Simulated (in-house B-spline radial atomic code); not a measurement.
# Yb⁵⁹⁺: excited configurations

Aim: the energies of several excited configurations of Yb⁵⁹⁺ above a reference configuration, each from its own self-consistent run.

Program: in-house B-spline radial atomic code version 1. Level of theory: non-relativistic Hartree-Fock, average of configuration, point nucleus, basis-set limit. These are calculated values, not measurements, unless marked.

## Step 1: Starting point

- element: ytterbium (Z = 70)
- charge: +59
- electrons: 11
- configuration: [Ne] 3s1
- Hamiltonian: non-relativistic
- nucleus: point

Outer shells as boxes (Hund's rule):

[Ne] 3s1
```
[Ne] core
3s [↑ ]
```

The boxes draw the filling by Hund's rule, which heavy ions in jj coupling don't follow; these runs average over all states of the configuration.

The run's settings:

```ini
Z = 70
electrons = 11.0
configuration = [Ne] 3s1
hamiltonian = nr
method = hf
spin_polarised = False
```

The reference is known from an earlier run: -9415.983956 hartree in all. Up to eight levels, counted from the top:

```tsv
orbital	occupation	energy (eV)	<r> (bohr)
1s	2	-62052.8	0.02163
2s	2	-13892.7	0.08999
2p	6	-13523.4	0.07621
3s	1	-5833.65	0.2107
```

## Step 2: [He] 2s1 2p6 4s1 4d1

The run's settings:

```ini
Z = 70
electrons = 11.0
configuration = [He] 2s1 2p6 4s1 4d1
hamiltonian = nr
method = hf
spin_polarised = False
```

Results of the run (chosen fields of its result record, rounded):

```text
{
  "status": "converged",
  "scf [iteration, energy, orbital gradient]": [
    [1, -8896.40776269, 13.1],
    [2, -8922.75640686, 1.93],
    [3, -8922.74510909, 0.75],
    [4, -8922.74544379, 0.266],
    [5, -8922.74914415, 0.118],
    [6, -8922.74927027, 0.0121],
    [7, -8922.74925943, 0.0288],
    [8, -8922.74926524, 0.00105],
    [9, -8922.74926538, 0.000818],
    [10, -8922.74926538, 5.88e-05],
    [11, -8922.74926538, 3.17e-06],
    [12, -8922.74926538, 4.53e-07]
  ],
  "energy [hartree]": {"total": -8922.74926538, "kinetic": 8922.7492666, "nuclear": -18400.3080777, "coulomb": 655.782670203, "exact_exchange": -100.973124519},
  "orbitals [hartree, bohr; first row names the columns]": [
    ["name", "occ", "eps", "<r>"],
    ["1s", 2.0, -2292.0505, 0.021632],
    ["2s", 1.0, -513.7545, 0.090643],
    ["2p", 6.0, -505.09246, 0.07584],
    ["4s", 1.0, -124.26883, 0.37756],
    ["4d", 1.0, -115.26069, 0.34129]
  ],
  "sum_r [bohr^k]": {"-1": 262.8615, "1": 1.307798, "2": 0.3465794},
  "energy_minus_base [hartree]": 493.23469
}
```

Wall time 0.08 s (1 thread, shared host).

energy_minus_base is the energy less that of the reference run.

## Step 3: Run with [He] 2s1 2p5 3s1 5p1 5d1

The run's settings:

```ini
Z = 70
electrons = 11.0
configuration = [He] 2s1 2p5 3s1 5p1 5d1
hamiltonian = nr
method = hf
spin_polarised = False
```

Results of the run:

```text
{
  "status": "converged",
  "scf [iteration, energy, orbital gradient]": [
    [1, -8524.025133, 64.3],
    [2, -8391.67957963, 31.3],
    [3, -8547.46123901, 3.04],
    [4, -8548.5979497, 2.13],
    [5, -8549.44345704, 0.671],
    [6, -8549.59389927, 0.44],
    [7, -8549.61643651, 0.116],
    [8, -8549.61831556, 0.00969],
    [9, -8549.61831677, 0.000694],
    [10, -8549.61831683, 0.000276],
    [11, -8549.61831683, 2.9e-05],
    [12, -8549.61831683, 5.26e-06],
    [13, -8549.61831683, 9.29e-07],
    [14, -8549.61831683, 2.3e-07]
  ],
  "energy [hartree]": {"total": -8549.61831683, "kinetic": 8549.61831274, "nuclear": -17579.7500482, "coulomb": 565.825251968, "exact_exchange": -85.3118333286},
  "orbitals [hartree, bohr; first row names the columns]": [
    ["name", "occ", "eps", "<r>"],
    ["1s", 2.0, -2303.5032, 0.021621],
    ["2s", 1.0, -497.47223, 0.084376],
    ["2p", 5.0, -513.27154, 0.075418],
    ["3s", 1.0, -249.41911, 0.21219],
    ["5p", 1.0, -74.933087, 0.58535],
    ["5d", 1.0, -73.916288, 0.56045]
  ],
  "sum_r [bohr^k]": {"-1": 251.1393, "1": 1.862696, "2": 0.8353538},
  "energy_minus_base [hartree]": 866.365639
}
```

It took 0.11 s on 1 thread, shared host.

## Step 4: Energies above the reference

| net move | configuration | energy above the reference (eV) | largest <r> (bohr) |
| --- | --- | --- | --- |
| 2s, 3s → 4d, 4s | [He] 2s1 2p6 4s1 4d1 | 13421.6 | 0.378 |
| 2p, 2s → 5d, 5p | [He] 2s1 2p5 3s1 5p1 5d1 | 23575.0 | 0.585 |

What this shows: At the bottom stands 2s, 3s → 4d, 4s (13421.6 eV), at the top 2p, 2s → 5d, 5p (23575.0 eV). Koopmans' estimate of the ionisation threshold is 5833.65 eV; 2 configurations exceed it by over 2 % and could autoionise. Two partly filled shells share a symmetry and can mix in the average, which may lower the energy, for: 2s, 3s → 4d, 4s; 2p, 2s → 5d, 5p. These are averages over configurations, without correlation, not spectroscopic levels.
